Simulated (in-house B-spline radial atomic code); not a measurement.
# Re¹⁸⁺: binding energies from hole states

Aim: binding energies of the shells of Re¹⁸⁺, from runs with electrons taken out, set against the orbital energies of the parent.

Program: in-house B-spline radial atomic code version 1. Level of theory: Dirac-Hartree-Fock, average of configuration, Fermi nucleus, basis-set limit. These are calculated values, not measurements, unless marked.

### Step 1. The system

```
element       : rhenium (Z = 75)
charge        : +18
electrons     : 57
configuration : [Kr] 4d10 4f11
Hamiltonian   : Dirac-Coulomb
nucleus       : Fermi, rms radius 5.370 fm
```

Outer shells as boxes (Hund's rule):

[Kr] 4d10 4f11
```
[Kr] core
4d [↑↓][↑↓][↑↓][↑↓][↑↓]
4f [↑↓][↑↓][↑↓][↑↓][↑ ][↑ ][↑ ]
```

The boxes draw the filling by Hund's rule, which heavy ions in jj coupling don't follow; these runs average over all states of the configuration.

The run's settings:

```ini
Z = 75
electrons = 57.0
configuration = [Kr] 4d10 4f11
hamiltonian = dirac
method = hf
spin_polarised = False
nucleus = fermi
rms_radius = 5.3698
mass_number = 187
atomic_mass = 186.955752217
speed_of_light = 137.035999084
```

From the earlier run of the reference: total energy -16587.453438 hartree. Levels, eight at most:

```tsv
orbital	occupation	energy (eV)	<r> (bohr)
3d5/2	6	-2359.28	0.1809
4s1/2	2	-1071.39	0.4365
4p1/2	2	-963.99	0.4400
4p3/2	4	-886.55	0.4689
4d3/2	4	-708.98	0.4772
4d5/2	6	-694.14	0.4869
4f5/2	4.71429	-471.00	0.5008
4f7/2	6.28571	-467.97	0.5057
```

### Step 2. The 1s hole

Changes to the settings of step 1:

```diff
@@ -1,4 +1,4 @@
 Z = 75
-electrons = 57.0
-configuration = [Kr] 4d10 4f11
+electrons = 56.0
+configuration = 1s1 2s2 2p6 3s2 3p6 3d10 4s2 4p6 4d10 4f11
 hamiltonian = dirac
```

Main fields of the result record, rounded:

```text
status: converged
scf [iteration, energy, orbital gradient]:
  - [1, -13782.290383, 3.84]
  - [2, -13886.3072807, 2.01]
  - [3, -13920.0516763, 0.558]
  - [4, -13922.9505104, 0.146]
  - [5, -13923.0936446, 0.0788]
  - [6, -13923.1499268, 0.00606]
  - [7, -13923.1501006, 0.000326]
  - [8, -13923.150101, 4.17e-05]
  - [9, -13923.150101, 1.09e-06]
  - [10, -13923.150101, 3.17e-08]
energy [hartree]: {"total": -13923.150101, "kinetic": 15564.8369785, "nuclear": -34434.8400535, "coulomb": 5201.31541037, "exact_exchange": -254.462436369}
breit [hartree]: {"gaunt": 10.40628, "retardation": -1.401246, "frequency_dependence": -0.1966812}
qed [hartree]: {"self_energy": 9.010339, "uehling": -1.660027, "wichmann_kroll": 0.06724766}
recoil [hartree]: 0.02666675
total_with_corrections [hartree]: -13906.8975266
orbitals [hartree, bohr; first row names the columns]:
  - ["name", "occ", "eps", "<r>"]
  - ["1s1/2", 1.0, -2714.3057, 0.017995]
  - ["2s1/2", 2.0, -493.19021, 0.07477]
  - ["2p1/2", 2.0, -475.40445, 0.061597]
  - ["2p3/2", 4.0, -419.87798, 0.06965]
  - ["3s1/2", 2.0, -130.33112, 0.19396]
  - ["3p1/2", 2.0, -121.57949, 0.18363]
  - ["3p3/2", 4.0, -109.27568, 0.19831]
  - ["3d3/2", 4.0, -93.740475, 0.17321]
  - ["3d5/2", 6.0, -91.05824, 0.17778]
  - ["4s1/2", 2.0, -41.601193, 0.42951]
  - ["4p1/2", 2.0, -37.741769, 0.43108]
  - ["4p3/2", 4.0, -34.720979, 0.45969]
  - ["4d3/2", 4.0, -28.06281, 0.46576]
  - ["4d5/2", 6.0, -27.472498, 0.47538]
  - ["4f5/2", 4.7143, -19.016133, 0.48423]
  - ["4f7/2", 6.2857, -18.89226, 0.48903]
sum_r [bohr^k]: {"-1": 459.1502, "1": 17.50922, "2": 8.165559}
energy_minus_base [hartree]: 2664.30334
energy_minus_base_with_corrections [hartree]: 2650.88152
```

Run time: 0.9 s. Hardware: 1 thread, shared host.

energy_minus_base is the energy less that of the reference run.

### Step 3. The 2s hole

Changes to the settings of step 2:

```diff
@@ -2,3 +2,3 @@
 electrons = 56.0
-configuration = 1s1 2s2 2p6 3s2 3p6 3d10 4s2 4p6 4d10 4f11
+configuration = 1s2 2s1 2p6 3s2 3p6 3d10 4s2 4p6 4d10 4f11
 hamiltonian = dirac
```

Results of the run:

```text
status: converged
scf [iteration, energy, orbital gradient]:
  - [1, -15969.9620586, 3.84]
  - [2, -16072.3888254, 2.0]
  - [3, -16105.3061275, 0.559]
  - [4, -16108.1488934, 0.146]
  - [5, -16108.291615, 0.0782]
  - [6, -16108.346811, 0.00604]
  - [7, -16108.3469824, 0.000488]
  - [8, -16108.3469834, 3.73e-05]
  - [9, -16108.3469834, 1.23e-06]
  - [10, -16108.3469834, 2.75e-08]
energy [hartree]: {"total": -16108.3469834, "kinetic": 18132.0430392, "nuclear": -39268.9187163, "coulomb": 5317.26535462, "exact_exchange": -288.736660928}
breit [hartree]: {"gaunt": 19.01949, "retardation": -2.035993, "frequency_dependence": -0.3700384}
qed [hartree]: {"self_energy": 13.90253, "uehling": -2.651824, "wichmann_kroll": 0.1076069}
recoil [hartree]: 0.02875879
total_with_corrections [hartree]: -16080.3464525
orbitals [hartree, bohr; first row names the columns]:
  - ["name", "occ", "eps", "<r>"]
  - ["1s1/2", 2.0, -2679.6029, 0.018036]
  - ["2s1/2", 1.0, -489.57722, 0.075482]
  - ["2p1/2", 2.0, -468.29962, 0.062234]
  - ["2p3/2", 4.0, -414.68325, 0.07022]
  - ["3s1/2", 2.0, -129.44216, 0.19473]
  - ["3p1/2", 2.0, -120.54762, 0.1848]
  - ["3p3/2", 4.0, -108.55533, 0.19929]
  - ["3d3/2", 4.0, -93.573918, 0.17371]
  - ["3d5/2", 6.0, -90.937009, 0.17822]
  - ["4s1/2", 2.0, -41.390147, 0.43117]
  - ["4p1/2", 2.0, -37.502566, 0.43327]
  - ["4p3/2", 4.0, -34.553684, 0.46151]
  - ["4d3/2", 4.0, -28.024148, 0.46652]
  - ["4d5/2", 6.0, -27.443901, 0.47599]
  - ["4f5/2", 4.7143, -19.055396, 0.48323]
  - ["4f7/2", 6.2857, -18.930484, 0.48801]
sum_r [bohr^k]: {"-1": 523.6158, "1": 17.47988, "2": 8.17476}
energy_minus_base [hartree]: 479.106454
energy_minus_base_with_corrections [hartree]: 477.432598
```

Run time: 0.93 s. Hardware: 1 thread, shared host.

### Step 4. The 2p1/2 hole

In configurations, a minus sign after the shell means j = l − 1/2 and a plus sign j = l + 1/2; the count of electrons follows.

Changes to the settings of step 3:

```diff
@@ -2,3 +2,3 @@
 electrons = 56.0
-configuration = 1s2 2s1 2p6 3s2 3p6 3d10 4s2 4p6 4d10 4f11
+configuration = 1s2 2s2 2p-1 2p+4 3s2 3p6 3d10 4s2 4p6 4d10 4f11
 hamiltonian = dirac
```

Results of the run:

```text
status: converged
scf [iteration, energy, orbital gradient]:
  - [1, -15990.6688043, 3.84]
  - [2, -16093.3531487, 2.0]
  - [3, -16126.4567579, 0.559]
  - [4, -16129.3121782, 0.146]
  - [5, -16129.4549437, 0.0784]
  - [6, -16129.5103848, 0.00609]
  - [7, -16129.5105607, 0.000461]
  - [8, -16129.5105615, 3.76e-05]
  - [9, -16129.5105615, 1.1e-06]
  - [10, -16129.5105615, 2.68e-08]
energy [hartree]: {"total": -16129.5105615, "kinetic": 18162.6095349, "nuclear": -39303.1496388, "coulomb": 5300.43608787, "exact_exchange": -289.406545517}
breit [hartree]: {"gaunt": 18.24915, "retardation": -1.927552, "frequency_dependence": -0.3578812}
qed [hartree]: {"self_energy": 14.72335, "uehling": -2.800605, "wichmann_kroll": 0.1133565}
recoil [hartree]: 0.03085397
total_with_corrections [hartree]: -16101.4798858
orbitals [hartree, bohr; first row names the columns]:
  - ["name", "occ", "eps", "<r>"]
  - ["1s1/2", 2.0, -2682.7692, 0.018023]
  - ["2s1/2", 2.0, -489.29878, 0.075201]
  - ["2p1/2", 1.0, -470.88464, 0.062451]
  - ["2p3/2", 4.0, -416.44507, 0.070097]
  - ["3s1/2", 2.0, -129.73056, 0.19461]
  - ["3p1/2", 2.0, -120.48289, 0.18459]
  - ["3p3/2", 4.0, -108.74244, 0.19904]
  - ["3d3/2", 4.0, -93.508691, 0.17376]
  - ["3d5/2", 6.0, -91.061802, 0.17796]
  - ["4s1/2", 2.0, -41.453704, 0.43071]
  - ["4p1/2", 2.0, -37.493433, 0.43328]
  - ["4p3/2", 4.0, -34.596065, 0.46105]
  - ["4d3/2", 4.0, -28.012063, 0.46665]
  - ["4d5/2", 6.0, -27.470022, 0.47555]
  - ["4f5/2", 4.7143, -19.046307, 0.48347]
  - ["4f7/2", 6.2857, -18.92248, 0.4882]
sum_r [bohr^k]: {"-1": 524.074, "1": 17.48669, "2": 8.172951}
energy_minus_base [hartree]: 457.942876
energy_minus_base_with_corrections [hartree]: 456.299165
```

Wall time 0.89 s (1 thread, shared host).

### Step 5. The 2p3/2 hole

Changes to the settings of step 4:

```diff
@@ -2,3 +2,3 @@
 electrons = 56.0
-configuration = 1s2 2s2 2p-1 2p+4 3s2 3p6 3d10 4s2 4p6 4d10 4f11
+configuration = 1s2 2s2 2p-2 2p+3 3s2 3p6 3d10 4s2 4p6 4d10 4f11
 hamiltonian = dirac
```

Results of the run:

```text
status: converged
scf [iteration, energy, orbital gradient]:
  - [1, -16043.8842568, 3.84]
  - [2, -16146.3895126, 2.0]
  - [3, -16179.3744074, 0.559]
  - [4, -16182.2214687, 0.146]
  - [5, -16182.3641659, 0.0783]
  - [6, -16182.4194399, 0.00608]
  - [7, -16182.4196148, 0.000482]
  - [8, -16182.4196157, 3.76e-05]
  - [9, -16182.4196157, 1.1e-06]
  - [10, -16182.4196157, 2.76e-08]
energy [hartree]: {"total": -16182.4196157, "kinetic": 18345.4632254, "nuclear": -39549.072147, "coulomb": 5312.07414388, "exact_exchange": -290.884838035}
breit [hartree]: {"gaunt": 18.82755, "retardation": -1.927736, "frequency_dependence": -0.2857176}
qed [hartree]: {"self_energy": 14.66972, "uehling": -2.813437, "wichmann_kroll": 0.113953}
recoil [hartree]: 0.03051443
total_with_corrections [hartree]: -16153.8047711
orbitals [hartree, bohr; first row names the columns]:
  - ["name", "occ", "eps", "<r>"]
  - ["1s1/2", 2.0, -2680.3028, 0.018028]
  - ["2s1/2", 2.0, -488.70419, 0.075248]
  - ["2p1/2", 2.0, -469.46248, 0.062203]
  - ["2p3/2", 3.0, -415.95941, 0.0705]
  - ["3s1/2", 2.0, -129.64711, 0.19471]
  - ["3p1/2", 2.0, -120.64957, 0.18468]
  - ["3p3/2", 4.0, -108.53487, 0.19904]
  - ["3d3/2", 4.0, -93.65504, 0.17357]
  - ["3d5/2", 6.0, -90.892231, 0.17826]
  - ["4s1/2", 2.0, -41.434121, 0.43087]
  - ["4p1/2", 2.0, -37.525619, 0.43306]
  - ["4p3/2", 4.0, -34.551204, 0.4615]
  - ["4d3/2", 4.0, -28.041637, 0.46625]
  - ["4d5/2", 6.0, -27.436881, 0.47608]
  - ["4f5/2", 4.7143, -19.053079, 0.48328]
  - ["4f7/2", 6.2857, -18.927531, 0.4881]
sum_r [bohr^k]: {"-1": 527.3531, "1": 17.48302, "2": 8.174537}
energy_minus_base [hartree]: 405.033822
energy_minus_base_with_corrections [hartree]: 403.97428
```

Run time: 0.9 s. Hardware: 1 thread, shared host.

### Step 6. The 3s hole

Changes to the settings of step 5:

```diff
@@ -2,3 +2,3 @@
 electrons = 56.0
-configuration = 1s2 2s2 2p-2 2p+3 3s2 3p6 3d10 4s2 4p6 4d10 4f11
+configuration = 1s2 2s2 2p6 3s1 3p6 3d10 4s2 4p6 4d10 4f11
 hamiltonian = dirac
```

Results of the run:

```text
status: converged
scf [iteration, energy, orbital gradient]:
  - [1, -16328.5179929, 4.15]
  - [2, -16428.4991496, 2.38]
  - [3, -16459.5787981, 0.624]
  - [4, -16462.301483, 0.146]
  - [5, -16462.4425978, 0.0917]
  - [6, -16462.4955549, 0.00584]
  - [7, -16462.4957179, 0.000594]
  - [8, -16462.4957192, 3.82e-05]
  - [9, -16462.4957192, 1.42e-06]
  - [10, -16462.4957192, 2.67e-08]
energy [hartree]: {"total": -16462.4957192, "kinetic": 18593.3509639, "nuclear": -40153.2839742, "coulomb": 5397.02669684, "exact_exchange": -299.589405702}
breit [hartree]: {"gaunt": 19.89084, "retardation": -2.109459, "frequency_dependence": -0.3599896}
qed [hartree]: {"self_energy": 14.54104, "uehling": -2.772956, "wichmann_kroll": 0.1123902}
recoil [hartree]: 0.02961636
total_with_corrections [hartree]: -16433.1642343
orbitals [hartree, bohr; first row names the columns]:
  - ["name", "occ", "eps", "<r>"]
  - ["1s1/2", 2.0, -2671.7654, 0.018036]
  - ["2s1/2", 2.0, -484.39895, 0.075551]
  - ["2p1/2", 2.0, -463.68795, 0.062497]
  - ["2p3/2", 4.0, -410.5808, 0.070517]
  - ["3s1/2", 1.0, -128.82333, 0.19636]
  - ["3p1/2", 2.0, -119.08707, 0.18602]
  - ["3p3/2", 4.0, -107.27346, 0.20065]
  - ["3d3/2", 4.0, -92.317825, 0.17537]
  - ["3d5/2", 6.0, -89.770312, 0.17985]
  - ["4s1/2", 2.0, -41.201506, 0.43234]
  - ["4p1/2", 2.0, -37.312685, 0.43525]
  - ["4p3/2", 4.0, -34.385409, 0.46352]
  - ["4d3/2", 4.0, -27.870849, 0.46912]
  - ["4d5/2", 6.0, -27.303191, 0.47851]
  - ["4f5/2", 4.7143, -19.08613, 0.48356]
  - ["4f7/2", 6.2857, -18.963024, 0.48824]
sum_r [bohr^k]: {"-1": 535.4088, "1": 17.43118, "2": 8.193667}
energy_minus_base [hartree]: 124.957719
energy_minus_base_with_corrections [hartree]: 124.614816
```

Run time: 0.9 s. Hardware: 1 thread, shared host.

### Step 7. The 3p1/2 hole

Changes to the settings of step 6:

```diff
@@ -2,3 +2,3 @@
 electrons = 56.0
-configuration = 1s2 2s2 2p6 3s1 3p6 3d10 4s2 4p6 4d10 4f11
+configuration = 1s2 2s2 2p6 3s2 3p-1 3p+4 3d10 4s2 4p6 4d10 4f11
 hamiltonian = dirac
```

Results of the run:

```text
status: converged
scf [iteration, energy, orbital gradient]:
  - [1, -16337.5448936, 4.02]
  - [2, -16437.7326376, 2.35]
  - [3, -16468.9294199, 0.613]
  - [4, -16471.6636893, 0.146]
  - [5, -16471.8050264, 0.0892]
  - [6, -16471.8582404, 0.00599]
  - [7, -16471.8584095, 0.000551]
  - [8, -16471.8584108, 3.62e-05]
  - [9, -16471.8584108, 1.44e-06]
  - [10, -16471.8584108, 3.02e-08]
energy [hartree]: {"total": -16471.8584108, "kinetic": 18605.8523535, "nuclear": -40169.6015543, "coulomb": 5391.93427163, "exact_exchange": -300.043481616}
breit [hartree]: {"gaunt": 19.74207, "retardation": -2.089157, "frequency_dependence": -0.3602917}
qed [hartree]: {"self_energy": 14.72595, "uehling": -2.80613, "wichmann_kroll": 0.1136635}
recoil [hartree]: 0.0300737
total_with_corrections [hartree]: -16442.5022279
orbitals [hartree, bohr; first row names the columns]:
  - ["name", "occ", "eps", "<r>"]
  - ["1s1/2", 2.0, -2672.323, 0.018034]
  - ["2s1/2", 2.0, -484.82615, 0.075472]
  - ["2p1/2", 2.0, -463.75504, 0.062551]
  - ["2p3/2", 4.0, -410.90153, 0.070499]
  - ["3s1/2", 2.0, -128.41151, 0.19576]
  - ["3p1/2", 1.0, -119.67503, 0.18666]
  - ["3p3/2", 4.0, -107.62311, 0.20049]
  - ["3d3/2", 4.0, -92.167575, 0.17525]
  - ["3d5/2", 6.0, -89.942656, 0.17975]
  - ["4s1/2", 2.0, -41.266412, 0.4324]
  - ["4p1/2", 2.0, -37.258463, 0.43501]
  - ["4p3/2", 4.0, -34.410779, 0.46328]
  - ["4d3/2", 4.0, -27.872572, 0.46907]
  - ["4d5/2", 6.0, -27.317696, 0.47825]
  - ["4f5/2", 4.7143, -19.066675, 0.48409]
  - ["4f7/2", 6.2857, -18.973385, 0.48779]
sum_r [bohr^k]: {"-1": 535.6267, "1": 17.43561, "2": 8.192973}
energy_minus_base [hartree]: 115.595027
energy_minus_base_with_corrections [hartree]: 115.276823
```

Run time: 0.9 s. Hardware: 1 thread, shared host.

### Step 8. The 3p3/2 hole

Changes to the settings of step 7:

```diff
@@ -2,3 +2,3 @@
 electrons = 56.0
-configuration = 1s2 2s2 2p6 3s2 3p-1 3p+4 3d10 4s2 4p6 4d10 4f11
+configuration = 1s2 2s2 2p6 3s2 3p-2 3p+3 3d10 4s2 4p6 4d10 4f11
 hamiltonian = dirac
```

Results of the run:

```text
status: converged
scf [iteration, energy, orbital gradient]:
  - [1, -16349.7576926, 3.83]
  - [2, -16449.6348399, 2.35]
  - [3, -16480.5891736, 0.625]
  - [4, -16483.3075801, 0.146]
  - [5, -16483.4487454, 0.0899]
  - [6, -16483.5016409, 0.00608]
  - [7, -16483.5018162, 0.000536]
  - [8, -16483.5018175, 3.38e-05]
  - [9, -16483.5018175, 1.36e-06]
  - [10, -16483.5018175, 2.52e-08]
energy [hartree]: {"total": -16483.5018175, "kinetic": 18646.4048558, "nuclear": -40227.3795214, "coulomb": 5398.13254372, "exact_exchange": -300.65969569}
breit [hartree]: {"gaunt": 19.86069, "retardation": -2.088921, "frequency_dependence": -0.3422144}
qed [hartree]: {"self_energy": 14.71626, "uehling": -2.80941, "wichmann_kroll": 0.1138146}
recoil [hartree]: 0.02997899
total_with_corrections [hartree]: -16454.0216163
orbitals [hartree, bohr; first row names the columns]:
  - ["name", "occ", "eps", "<r>"]
  - ["1s1/2", 2.0, -2671.7321, 0.018035]
  - ["2s1/2", 2.0, -484.53631, 0.075488]
  - ["2p1/2", 2.0, -463.72083, 0.06249]
  - ["2p3/2", 4.0, -410.48332, 0.070577]
  - ["3s1/2", 2.0, -128.30005, 0.1958]
  - ["3p1/2", 2.0, -119.32391, 0.18602]
  - ["3p3/2", 3.0, -107.58336, 0.2014]
  - ["3d3/2", 4.0, -92.327589, 0.17541]
  - ["3d5/2", 6.0, -89.636481, 0.17985]
  - ["4s1/2", 2.0, -41.253065, 0.43257]
  - ["4p1/2", 2.0, -37.322813, 0.43521]
  - ["4p3/2", 4.0, -34.364687, 0.46301]
  - ["4d3/2", 4.0, -27.871548, 0.46914]
  - ["4d5/2", 6.0, -27.296738, 0.47867]
  - ["4f5/2", 4.7143, -19.090346, 0.4835]
  - ["4f7/2", 6.2857, -18.950193, 0.48874]
sum_r [bohr^k]: {"-1": 536.3971, "1": 17.43053, "2": 8.195368}
energy_minus_base [hartree]: 103.95162
energy_minus_base_with_corrections [hartree]: 103.757434
```

It took 0.9 s on 1 thread, shared host.

### Step 9. The 3d3/2 hole

Changes to the settings of step 8:

```diff
@@ -2,3 +2,3 @@
 electrons = 56.0
-configuration = 1s2 2s2 2p6 3s2 3p-2 3p+3 3d10 4s2 4p6 4d10 4f11
+configuration = 1s2 2s2 2p6 3s2 3p6 3d-3 3d+6 4s2 4p6 4d10 4f11
 hamiltonian = dirac
```

Results of the run:

```text
status: converged
scf [iteration, energy, orbital gradient]:
  - [1, -16364.4474582, 3.84]
  - [2, -16464.8627946, 2.35]
  - [3, -16496.0915135, 0.592]
  - [4, -16498.8343172, 0.147]
  - [5, -16498.9759572, 0.0833]
  - [6, -16499.0293694, 0.00613]
  - [7, -16499.0295492, 0.000491]
  - [8, -16499.0295503, 3.17e-05]
  - [9, -16499.0295503, 1.34e-06]
  - [10, -16499.0295503, 2.87e-08]
energy [hartree]: {"total": -16499.0295503, "kinetic": 18663.3904932, "nuclear": -40251.1354628, "coulomb": 5389.98804193, "exact_exchange": -301.272622595}
breit [hartree]: {"gaunt": 19.93594, "retardation": -2.110337, "frequency_dependence": -0.3579148}
qed [hartree]: {"self_energy": 14.74542, "uehling": -2.809559, "wichmann_kroll": 0.113829}
recoil [hartree]: 0.03013239
total_with_corrections [hartree]: -16469.4820477
orbitals [hartree, bohr; first row names the columns]:
  - ["name", "occ", "eps", "<r>"]
  - ["1s1/2", 2.0, -2671.6168, 0.018036]
  - ["2s1/2", 2.0, -484.97171, 0.07549]
  - ["2p1/2", 2.0, -463.91016, 0.062479]
  - ["2p3/2", 4.0, -411.02445, 0.070521]
  - ["3s1/2", 2.0, -128.77489, 0.19561]
  - ["3p1/2", 2.0, -119.29762, 0.18594]
  - ["3p3/2", 4.0, -107.75938, 0.20037]
  - ["3d3/2", 3.0, -92.60675, 0.17627]
  - ["3d5/2", 6.0, -90.11992, 0.17955]
  - ["4s1/2", 2.0, -41.292898, 0.43222]
  - ["4p1/2", 2.0, -37.330619, 0.43505]
  - ["4p3/2", 4.0, -34.424322, 0.46313]
  - ["4d3/2", 4.0, -27.859088, 0.46823]
  - ["4d5/2", 6.0, -27.339313, 0.47791]
  - ["4f5/2", 4.7143, -19.047417, 0.48459]
  - ["4f7/2", 6.2857, -18.977179, 0.48754]
sum_r [bohr^k]: {"-1": 536.7139, "1": 17.44125, "2": 8.193546}
energy_minus_base [hartree]: 88.4238876
energy_minus_base_with_corrections [hartree]: 88.297003
```

Run time: 0.9 s. Hardware: 1 thread, shared host.

### Step 10. Binding energies

| hole | ΔSCF (eV) | with Breit, QED, recoil (eV) | −ε of the parent (eV) | −ε less ΔSCF (eV) |
| --- | --- | --- | --- | --- |
| 1s | 72499.4 | 72134.2 | 72576.9 | 77.48 |
| 2s | 13037.2 | 12991.6 | 13079.2 | 42.09 |
| 2p1/2 | 12461.3 | 12416.5 | 12507.9 | 46.60 |
| 2p3/2 | 11021.5 | 10992.7 | 11064.9 | 43.41 |
| 3s | 3400.27 | 3390.94 | 3419.78 | 19.50 |
| 3p1/2 | 3145.50 | 3136.84 | 3166.01 | 20.51 |
| 3p3/2 | 2828.67 | 2823.38 | 2847.58 | 18.91 |
| 3d3/2 | 2406.14 | 2402.68 | 2427.68 | 21.54 |

What this shows: Every ΔSCF value lies below −ε, since the other electrons relax into the hole: by 77.5 eV for 1s and 21.54 eV for 3d3/2. The difference of the 1s and 2p3/2 holes gives a Kα1 line at 61141.5 eV for this charge state (with Breit, QED and recoil). The spin-orbit splitting of the 2p hole is 1423.83 eV with those corrections. Values are for the free ion, measured from the vacuum level.
